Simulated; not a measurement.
A first try at a ladder of methods at one geometry of C2H7AlOS, SMILES C[C](O)([AlH2])S, using the program, Python API.

Input file `c2h7alos.xyz`:
```text
12

C    -1.39400   -0.14480    0.08500
C     0.05740    0.11780    0.25970
O     0.46800   -0.48970    1.43090
Al    1.13740   -0.68990   -1.27400
S     0.42920    1.90310    0.27870
H    -1.67530   -1.17060    0.05880
H    -1.97840    0.37020    0.91280
H    -1.75010    0.37190   -0.88650
H     0.07010    0.00030    2.24300
H     1.98370    0.21410   -2.18080
H     0.92540   -2.26600   -1.53360
H     1.80350    1.72850    0.64000
```

`methods_c2h7alos.py`
```python
'''One geometry of C2H7AlOS, method by method.'''

from pathlib import Path

import dft as az
import numpy as np

molecule = az.Crystal.molecule_from_extxyz('c2h7alos.xyz')

setup = molecule.calculation().basis(gaussian='cc-pVDZ').stress()

print('functional    E (Ha)        dipole (D)   HOMO (eV)  LUMO (eV)')
for name in ['b3lyp', 'r2scan0', 'hf', 'cam_b3lyp', 'hse06', 'r2scan']:
    data = setup.functional(name).forces().orbitals().run(runs_dir='runs').report
    lines = Path(data['orbitals_path']).read_text().splitlines()
    field_of = lambda key: [line.split('=')[1].strip() for line in lines if line.startswith(key)]
    orbitals = [(27.211386 * float(e), s, float(n)) for e, s, n in zip(field_of('Ene='), field_of('Spin='), field_of('Occup='))]
    homo = max(e for e, _, n in orbitals if n > 0.5)
    lumo = min(e for e, _, n in orbitals if n < 0.5)
    dipole = 4.803205 * np.linalg.norm(data['charge_distribution']['dipole_moment_e_ang'])
    print(f'{name:10s} {data["free_energy_ev"] / 27.211386246:14.6f} {dipole:9.3f} {homo:11.3f} {lumo:10.3f}')
```

`python methods_c2h7alos.py` gives:
```text
functional    E (Ha)        dipole (D)   HOMO (eV)  LUMO (eV)
Traceback (most recent call last):
  File "methods_c2h7alos.py", line 14, in <module>
    data = setup.functional(name).forces().orbitals().run(runs_dir='runs').report
           ~~~~~~~~~~~~~~~~~~~~~~~~~~~~~~~~~~~~~~~~~~~~~~^^^^^^^^^^^^^^^^^
  ...
dft.RefusalError: invalid value for `basis.gaussian`: such a run doesn't read output.stress; remove what it names
```
(Library frames cut from the traceback.)

Find the fault and give the corrected script.

The fault: a molecule has no stress. The change:

```diff
--- before
+++ after
@@ -9,3 +9,3 @@
 
-setup = molecule.calculation().basis(gaussian='cc-pVDZ').stress()
+setup = molecule.calculation().basis(gaussian='cc-pVDZ')
```

The mended script runs so:

```console
$ python methods_c2h7alos.py
functional    E (Ha)        dipole (D)   HOMO (eV)  LUMO (eV)
b3lyp         -796.263347     0.544      -6.109     -1.764
r2scan0       -796.058471     0.559      -6.503     -1.402
hf            -794.076944     0.485      -9.114      1.201
cam_b3lyp     -796.159107     0.524      -7.622     -0.614
hse06         -795.773387     0.578      -5.945     -1.933
r2scan        -796.084056     0.601      -5.385     -2.052
```

What to keep in mind:
- Total energies depend on the basis set; only differences at equal settings carry meaning.
- The geometry is a force-field or estimated start, not a minimum of this method, and the basis set is short of its limit. A lower total doesn't mark the better method: functionals have no common bound, and MP2 and coupled cluster aren't variational.
- b3lyp holds the VWN-RPA fit, as in Gaussian; the form of ORCA and Turbomole is b3lyp5.
- Levels such as HOMO and LUMO are orbital energies: with these approximate functionals they aren't the ionisation energy and electron affinity, and their gap isn't the fundamental gap.
- For Al to Cl the sets with a tight d function, cc-pV(X+d)Z, are usual.
- hse06 follows the composition of plane-wave codes, whose totals differ by tens of mHa, up to about 0.1 Ha, from the form usual in Gaussian-basis programs (wpbeh).
- Finished in 83 s on 1 thread of Arm Neoverse N1, on a shared host, peak memory 0.36 GiB.
